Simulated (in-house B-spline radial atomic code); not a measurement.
**Ra⁹⁺: ionisation energy by several methods**

Wanted: one ionisation energy, Ra⁹⁺ to configuration [Xe] 4f14 5d10, up the ladder of functionals.

Program: in-house B-spline radial atomic code version 1. Level of theory: scalar-relativistic (X2C), several functionals, spin-polarised, exact exchange averaged over the configuration; spherical all-electron atom at the radial basis limit. These are calculated values, not measurements, unless marked.

### Step 1. Starting point

- element: radium (Z = 88)
- charge: +9
- electrons: 79
- configuration: [Xe] 4f14 5d10 6s1
- nucleus: Fermi, rms radius 5.721 fm

The outer shells:

[Xe] 4f14 5d10 6s1
```
[Xe] core
4f [↑↓][↑↓][↑↓][↑↓][↑↓][↑↓][↑↓]
5d [↑↓][↑↓][↑↓][↑↓][↑↓]
6s [↑ ]
```

Where spins are not typed, each open shell is filled with up spins first.

### Step 2. BHandHLYP, a global hybrid

Input settings:

```ini
Z = 88
electrons = 79.0
configuration = [Xe] 4f14 5d10 6s1
hamiltonian = x2c
method = bhandhlyp
spin_polarised = True
nucleus = fermi
rms_radius = 5.7211
mass_number = 226
atomic_mass = 226.025408186
speed_of_light = 137.035999084
exact_exchange = averaged over the configuration
```

On the command line:

```sh
$ python run_scf.py task.json out
```

One command runs all members of the session, one after another, from task.json.

The program writes no log. Results of the run, from its result record (rounded, main fields):

```text
{
  "status": "converged",
  "scf [iteration, energy, orbital gradient]": [
    [1, -24947.3998663, 1.16],
    [2, -24959.464346, 0.423],
    [3, -24962.1180212, 0.115],
    [4, -24962.2605186, 0.0398],
    [5, -24962.2775336, 0.0112],
    [6, -24962.2788984, 0.00268],
    [7, -24962.2789997, 9.49e-05],
    [8, -24962.2789998, 1.41e-05],
    [9, -24962.2789998, 1.16e-06],
    [10, -24962.2789998, 4.99e-08]
  ],
  "energy [hartree]": {"total": -24962.2789998, "kinetic": 29910.3088634, "nuclear": -63539.1593227, "coulomb": 9110.35680846, "exact_exchange": -218.795254955, "xc": -224.990093968},
  "orbitals [hartree, bohr; first row names the columns]": [
    ["name", "occ", "eps", "<r>", "<r^2>", "<1/r>", "r_max"],
    ["1s up", 1.0, -3830.5691, 0.013648, 0.00026711, 129.47, 0.0077306],
    ["1s down", 1.0, -3830.5618, 0.013648, 0.00026712, 129.47, 0.0077306],
    ["2s up", 1.0, -710.46105, 0.060208, 0.0043659, 30.788, 0.051426],
    ["2s down", 1.0, -710.45608, 0.060208, 0.004366, 30.787, 0.051426],
    ["2p up", 3.0, -603.49641, 0.055621, 0.0038066, 23.342, 0.04283],
    ["2p down", 3.0, -603.49445, 0.055621, 0.0038066, 23.342, 0.04283],
    ["3s up", 1.0, -180.93473, 0.15708, 0.028392, 10.937, 0.14597],
    ["3s down", 1.0, -180.92854, 0.15708, 0.028393, 10.937, 0.14597],
    ["3p up", 3.0, -150.51641, 0.15992, 0.029794, 8.9943, 0.14699],
    ["3p down", 3.0, -150.51357, 0.15992, 0.029794, 8.9943, 0.14699],
    ["3d up", 5.0, -120.40927, 0.14624, 0.025022, 8.1931, 0.1203],
    ["3d down", 5.0, -120.40754, 0.14624, 0.025021, 8.1931, 0.1203],
    ["4s up", 1.0, -48.383113, 0.34361, 0.13337, 4.5786, 0.32644],
    ["4s down", 1.0, -48.373159, 0.34366, 0.13341, 4.5776, 0.32648],
    ["4p up", 3.0, -38.283336, 0.36673, 0.15289, 3.8904, 0.34534],
    ["4p down", 3.0, -38.278379, 0.36671, 0.15288, 3.8906, 0.34534],
    ["4d up", 5.0, -26.915797, 0.38346, 0.16941, 3.4609, 0.35047],
    ["4d down", 5.0, -26.911962, 0.38344, 0.16939, 3.4611, 0.35047],
    ["5s up", 1.0, -13.59557, 0.7328, 0.59989, 1.952, 0.69023],
    ["5s down", 1.0, -13.573596, 0.7336, 0.60111, 1.9485, 0.69092],
    ["5p up", 3.0, -10.487045, 0.81965, 0.75311, 1.6537, 0.76234],
    ["5p down", 3.0, -10.474214, 0.81818, 0.75006, 1.6563, 0.76217],
    ["4f up", 7.0, -14.825858, 0.38695, 0.17627, 3.0888, 0.30844],
    ["4f down", 7.0, -14.822628, 0.38692, 0.17624, 3.089, 0.30844],
    ["5d up", 5.0, -6.851475, 0.96917, 1.0618, 1.3536, 0.87449],
    ["5d down", 5.0, -6.8331431, 0.96605, 1.0548, 1.3583, 0.87313],
    ["6s up", 1.0, -5.0976146, 1.5136, 2.5378, 0.88907, 1.446]
  ],
  "sum_r [bohr^k]": {"-1": 756.9627, "1": 32.92627, "2": 24.6949},
  "radius_at_0.001 [bohr]": 2.591,
  "radius_enclosing_fraction [bohr]": {"0.5": 0.313, "0.9": 0.9554, "0.99": 1.635},
  "slater [hartree]": {
    "F0(5d up,5d up)": 0.92706,
    "F2(5d up,5d up)": 0.49511,
    "F4(5d up,5d up)": 0.3373,
    "F0(5d up,5d down)": 0.92855,
    "F2(5d up,5d down)": 0.49601,
    "F4(5d up,5d down)": 0.338,
    "F0(5d up,6s up)": 0.68682,
    "G2(5d up,6s up)": 0.1277,
    "F0(5d down,5d down)": 0.93005,
    "F2(5d down,5d down)": 0.49691,
    "F4(5d down,5d down)": 0.3387,
    "F0(5d down,6s up)": 0.68732,
    "F0(6s up,6s up)": 0.59266
  },
  "ionisation_energy [hartree]": 5.22840357
}
```

It took 1 s on 1 thread, shared host.

The run also solves the next ion with the same method; the record keeps the difference, ionisation_energy. radius_at_0.001 is where the density falls to 0.001 electrons per bohr³.

Radial density 4πr²n(r) and radial functions P(r) = rR(r):

```csv
r (bohr),4πr²n,5d down,6s up
0.00156,47.59,0.0001,0.1062
0.00239,71.59,0.0002,0.1281
0.00367,100.1,0.0007,0.1464
0.00563,124.8,0.0021,0.1518
0.00864,132.5,0.0062,0.1291
0.0132,118.8,0.0178,0.0614
0.0203,111.1,0.0489,-0.0574
0.0312,145.9,0.1217,-0.1787
0.0478,169.4,0.2569,-0.1753
0.0734,135.0,0.4165,0.0544
0.113,158.2,0.3939,0.2803
0.173,123.3,-0.0594,0.0105
0.265,104.7,-0.6108,-0.3927
0.406,88.04,-0.2957,0.0947
0.623,35.95,0.7856,0.5678
0.956,23.76,1.1602,-0.3232
1.47,4.956,0.5659,-1.0050
2.25,0.3131,0.0947,-0.4668
3.45,0.002161,0.0033,-0.0452
5.30,2.494e-07,0.0000,-0.0005
```

On the record's full grid the radial density has clear maxima near r = 0.0086, 0.048, 0.11, 0.33 bohr.

X-ray form factor of the spherical density:

```csv
sinθ/λ (1/Å),f (electrons)
0,79.000
0.1,77.232
0.2,72.491
0.3,66.090
0.4,59.355
0.6,47.799
0.8,39.544
1,33.428
1.4,24.323
1.8,18.466
2.5,13.703
4,8.058
6,4.854
```

### Step 3. TPSSh, a global hybrid

Settings: those of step 2 with these lines changed.

```diff
@@ -4,3 +4,3 @@
 hamiltonian = x2c
-method = bhandhlyp
+method = tpssh
 spin_polarised = True
```

Results of the run:

```text
{
  "status": "converged",
  "iterations": 8,
  "energy [hartree]": {"total": -24961.6305728, "kinetic": 29911.0392699, "nuclear": -63538.6212596, "coulomb": 9109.04215233, "exact_exchange": -43.7526114227, "xc": -399.338123948},
  "orbitals [hartree, bohr; first row names the columns]": [
    ["name", "occ", "eps", "<r>"],
    ["1s up", 1.0, -3820.0846, 0.013648],
    ["1s down", 1.0, -3820.0799, 0.013648],
    ["2s up", 1.0, -705.92588, 0.060213],
    ["2s down", 1.0, -705.92351, 0.060213],
    ["2p up", 3.0, -599.59839, 0.055612],
    ["2p down", 3.0, -599.59684, 0.055612],
    ["3s up", 1.0, -178.70443, 0.15712],
    ["3s down", 1.0, -178.70201, 0.15712],
    ["3p up", 3.0, -148.5972, 0.15994],
    ["3p down", 3.0, -148.59549, 0.15994],
    ["3d up", 5.0, -118.82495, 0.14623],
    ["3d down", 5.0, -118.82351, 0.14623],
    ["4s up", 1.0, -47.248327, 0.34372],
    ["4s down", 1.0, -47.244744, 0.34372],
    ["4p up", 3.0, -37.305873, 0.36702],
    ["4p down", 3.0, -37.303022, 0.367],
    ["4d up", 5.0, -26.144202, 0.38398],
    ["4d down", 5.0, -26.140968, 0.38395],
    ["5s up", 1.0, -13.157043, 0.73216],
    ["5s down", 1.0, -13.147865, 0.73212],
    ["5p up", 3.0, -10.148112, 0.81898],
    ["5p down", 3.0, -10.138721, 0.81776],
    ["4f up", 7.0, -14.334165, 0.38739],
    ["4f down", 7.0, -14.330583, 0.38734],
    ["5d up", 5.0, -6.6744969, 0.96916],
    ["5d down", 5.0, -6.6552856, 0.96557],
    ["6s up", 1.0, -5.0017878, 1.5048]
  ],
  "sum_r [bohr^k]": {"-1": 756.9645, "1": 32.92273, "2": 24.66919},
  "ionisation_energy [hartree]": 5.22957092
}
```

Run time: 1.3 s. Hardware: 1 thread, shared host.

Meta-GGA runs start from a PBE run whose iterations are not counted.

### Step 4. B3LYP, a global hybrid

Settings: those of step 3 with these lines changed.

```diff
@@ -4,3 +4,3 @@
 hamiltonian = x2c
-method = tpssh
+method = b3lyp
 spin_polarised = True
```

Results of the run:

```text
{
  "status": "converged",
  "iterations": 9,
  "energy [hartree]": {"total": -24962.8677598, "kinetic": 29912.7267919, "nuclear": -63541.0540623, "coulomb": 9109.79455566, "exact_exchange": -87.5050038101, "xc": -356.830041222},
  "orbitals [hartree, bohr; first row names the columns]": [
    ["name", "occ", "eps", "<r>"],
    ["1s up", 1.0, -3821.3173, 0.013651],
    ["1s down", 1.0, -3821.3121, 0.013651],
    ["2s up", 1.0, -706.85964, 0.060224],
    ["2s down", 1.0, -706.85668, 0.060224],
    ["2p up", 3.0, -600.51665, 0.055617],
    ["2p down", 3.0, -600.515, 0.055617],
    ["3s up", 1.0, -179.16172, 0.15717],
    ["3s down", 1.0, -179.15826, 0.15717],
    ["3p up", 3.0, -149.03484, 0.15997],
    ["3p down", 3.0, -149.03274, 0.15997],
    ["3d up", 5.0, -119.2325, 0.14621],
    ["3d down", 5.0, -119.23091, 0.14621],
    ["4s up", 1.0, -47.461283, 0.34375],
    ["4s down", 1.0, -47.455822, 0.34376],
    ["4p up", 3.0, -37.500296, 0.36707],
    ["4p down", 3.0, -37.496682, 0.36705],
    ["4d up", 5.0, -26.32126, 0.3839],
    ["4d down", 5.0, -26.317899, 0.38388],
    ["5s up", 1.0, -13.255409, 0.73112],
    ["5s down", 1.0, -13.242923, 0.7313],
    ["5p up", 3.0, -10.216705, 0.81841],
    ["5p down", 3.0, -10.206488, 0.81728],
    ["4f up", 7.0, -14.463279, 0.38723],
    ["4f down", 7.0, -14.460089, 0.3872],
    ["5d up", 5.0, -6.7125198, 0.96989],
    ["5d down", 5.0, -6.6952064, 0.96689],
    ["6s up", 1.0, -5.0484247, 1.5084]
  ],
  "sum_r [bohr^k]": {"-1": 756.9954, "1": 32.92928, "2": 24.6961},
  "ionisation_energy [hartree]": 5.25901804
}
```

Wall time 0.97 s (1 thread, shared host).

### Step 5. ωB97X, a range-separated hybrid

Settings: those of step 4 with these lines changed.

```diff
@@ -4,3 +4,3 @@
 hamiltonian = x2c
-method = b3lyp
+method = wb97x
 spin_polarised = True
```

Results of the run:

```text
{
  "status": "converged",
  "iterations": 10,
  "energy [hartree]": {"total": -24964.0733357, "kinetic": 29917.5062149, "nuclear": -63546.9837607, "coulomb": 9110.99277446, "exact_exchange": -80.1751196637, "xc": -365.413444745},
  "orbitals [hartree, bohr; first row names the columns]": [
    ["name", "occ", "eps", "<r>"],
    ["1s up", 1.0, -3820.3047, 0.013649],
    ["1s down", 1.0, -3820.2999, 0.013649],
    ["2s up", 1.0, -706.53273, 0.060221],
    ["2s down", 1.0, -706.52996, 0.060221],
    ["2p up", 3.0, -600.18408, 0.05562],
    ["2p down", 3.0, -600.18237, 0.05562],
    ["3s up", 1.0, -179.06554, 0.15717],
    ["3s down", 1.0, -179.06243, 0.15717],
    ["3p up", 3.0, -148.95427, 0.15998],
    ["3p down", 3.0, -148.95226, 0.15998],
    ["3d up", 5.0, -119.19656, 0.14622],
    ["3d down", 5.0, -119.19498, 0.14622],
    ["4s up", 1.0, -47.473831, 0.34371],
    ["4s down", 1.0, -47.469058, 0.34372],
    ["4p up", 3.0, -37.523932, 0.36706],
    ["4p down", 3.0, -37.520488, 0.36704],
    ["4d up", 5.0, -26.36921, 0.38387],
    ["4d down", 5.0, -26.365773, 0.38384],
    ["5s up", 1.0, -13.341178, 0.73152],
    ["5s down", 1.0, -13.330446, 0.73187],
    ["5p up", 3.0, -10.317277, 0.8189],
    ["5p down", 3.0, -10.308981, 0.8179],
    ["4f up", 7.0, -14.54249, 0.38717],
    ["4f down", 7.0, -14.539128, 0.38713],
    ["5d up", 5.0, -6.8230964, 0.96828],
    ["5d down", 5.0, -6.8095037, 0.96502],
    ["6s up", 1.0, -5.1256734, 1.4966]
  ],
  "sum_r [bohr^k]": {"-1": 757.0869, "1": 32.90306, "2": 24.6155},
  "ionisation_energy [hartree]": 5.20774968
}
```

Wall time 4.2 s (1 thread, shared host).

### Step 6. LC-ωPBE, a range-separated hybrid

Settings: those of step 5 with these lines changed.

```diff
@@ -4,3 +4,3 @@
 hamiltonian = x2c
-method = wb97x
+method = lc_wpbe
 spin_polarised = True
```

Results of the run:

```text
{
  "status": "converged",
  "iterations": 10,
  "energy [hartree]": {"total": -24962.5011934, "kinetic": 29916.2394673, "nuclear": -63543.9824975, "coulomb": 9109.20267839, "exact_exchange": -17.5771371531, "xc": -426.3837045},
  "orbitals [hartree, bohr; first row names the columns]": [
    ["name", "occ", "eps", "<r>"],
    ["1s up", 1.0, -3815.5923, 0.01365],
    ["1s down", 1.0, -3815.5886, 0.01365],
    ["2s up", 1.0, -704.6794, 0.060228],
    ["2s down", 1.0, -704.67784, 0.060228],
    ["2p up", 3.0, -598.63441, 0.055618],
    ["2p down", 3.0, -598.63299, 0.055618],
    ["3s up", 1.0, -178.21186, 0.15719],
    ["3s down", 1.0, -178.21028, 0.15719],
    ["3p up", 3.0, -148.24214, 0.15999],
    ["3p down", 3.0, -148.2406, 0.15999],
    ["3d up", 5.0, -118.63262, 0.14621],
    ["3d down", 5.0, -118.6312, 0.14621],
    ["4s up", 1.0, -47.089773, 0.34377],
    ["4s down", 1.0, -47.087354, 0.34376],
    ["4p up", 3.0, -37.209343, 0.36719],
    ["4p down", 3.0, -37.206617, 0.36718],
    ["4d up", 5.0, -26.143989, 0.3841],
    ["4d down", 5.0, -26.140863, 0.38408],
    ["5s up", 1.0, -13.246498, 0.73092],
    ["5s down", 1.0, -13.239621, 0.73086],
    ["5p up", 3.0, -10.260194, 0.81898],
    ["5p down", 3.0, -10.250041, 0.81765],
    ["4f up", 7.0, -14.429954, 0.38741],
    ["4f down", 7.0, -14.42665, 0.38737],
    ["5d up", 5.0, -6.8210001, 0.96908],
    ["5d down", 5.0, -6.8032874, 0.96599],
    ["6s up", 1.0, -5.1637159, 1.5029]
  ],
  "sum_r [bohr^k]": {"-1": 757.0511, "1": 32.92279, "2": 24.66934},
  "ionisation_energy [hartree]": 5.24507505
}
```

It took 4.2 s on 1 thread, shared host.

### Step 7. PBE0, a global hybrid

Settings: those of step 6 with these lines changed.

```diff
@@ -4,3 +4,3 @@
 hamiltonian = x2c
-method = lc_wpbe
+method = pbe0
 spin_polarised = True
```

Results of the run:

```text
{
  "status": "converged",
  "iterations": 9,
  "energy [hartree]": {"total": -24962.37296, "kinetic": 29912.4689074, "nuclear": -63541.2537059, "coulomb": 9110.27279525, "exact_exchange": -109.388675773, "xc": -334.472280972},
  "orbitals [hartree, bohr; first row names the columns]": [
    ["name", "occ", "eps", "<r>"],
    ["1s up", 1.0, -3822.8236, 0.01365],
    ["1s down", 1.0, -3822.8181, 0.01365],
    ["2s up", 1.0, -707.44298, 0.06022],
    ["2s down", 1.0, -707.43972, 0.06022],
    ["2p up", 3.0, -600.95882, 0.05562],
    ["2p down", 3.0, -600.95715, 0.05562],
    ["3s up", 1.0, -179.46193, 0.15714],
    ["3s down", 1.0, -179.45803, 0.15714],
    ["3p up", 3.0, -149.2739, 0.15996],
    ["3p down", 3.0, -149.27171, 0.15996],
    ["3d up", 5.0, -119.41817, 0.14622],
    ["3d down", 5.0, -119.4166, 0.14622],
    ["4s up", 1.0, -47.629134, 0.3437],
    ["4s down", 1.0, -47.622937, 0.34371],
    ["4p up", 3.0, -37.640595, 0.36696],
    ["4p down", 3.0, -37.636754, 0.36694],
    ["4d up", 5.0, -26.425659, 0.38378],
    ["4d down", 5.0, -26.422192, 0.38375],
    ["5s up", 1.0, -13.314655, 0.73177],
    ["5s down", 1.0, -13.300289, 0.73201],
    ["5p up", 3.0, -10.267799, 0.81884],
    ["5p down", 3.0, -10.256483, 0.81753],
    ["4f up", 7.0, -14.5261, 0.38716],
    ["4f down", 7.0, -14.52286, 0.38713],
    ["5d up", 5.0, -6.7421691, 0.96902],
    ["5d down", 5.0, -6.7229381, 0.96565],
    ["6s up", 1.0, -5.0461528, 1.5067]
  ],
  "sum_r [bohr^k]": {"-1": 756.9999, "1": 32.91747, "2": 24.66384},
  "ionisation_energy [hartree]": 5.23882826
}
```

Wall time 1.2 s (1 thread, shared host).

### Step 8. Results

| method | rung | total energy (hartree) | ΔSCF (eV) | −ε highest (eV) | ΔSCF less tabulated (eV) |
| --- | --- | --- | --- | --- | --- |
| BHandHLYP | global hybrid | -24962.2790 | 142.27 | 138.71 (6s up) | +2.27 |
| TPSSh | global hybrid | -24961.6306 | 142.30 | 136.11 (6s up) | +2.30 |
| B3LYP | global hybrid | -24962.8678 | 143.11 | 137.37 (6s up) | +3.11 |
| PBE0 | global hybrid | -24962.3730 | 142.56 | 137.31 (6s up) | +2.56 |
| ωB97X | range-separated hybrid | -24964.0733 | 141.71 | 139.48 (6s up) | +1.71 |
| LC-ωPBE | range-separated hybrid | -24962.5012 | 142.73 | 140.51 (6s up) | +2.73 |

**Reading.** Tables give 140 ± 2.2 eV (tabulated theoretical; NIST Atomic Spectra Database) for the ionisation energy. ωB97X misses by +1.71 eV, the least, and B3LYP by +3.11 eV (2.2 %), the most. The table's own uncertainty exceeds the spread between the methods, so their order is not settled. Relativistic terms that these runs lack can be as large as the gaps between close methods, so the nearest may be so by luck. Spin-orbit coupling is left out.

Cost against accuracy (CPU time on one thread of a shared host; * marks runs that also wrote radial tables):

| method | CPU time | miss (eV) |
| --- | --- | --- |
| B3LYP | 0.97 s | +3.11 |
| BHandHLYP* | 1 s | +2.27 |
| PBE0 | 1.2 s | +2.56 |
| TPSSh | 1.3 s | +2.30 |
| ωB97X | 4.2 s | +1.71 |
| LC-ωPBE | 4.2 s | +2.73 |
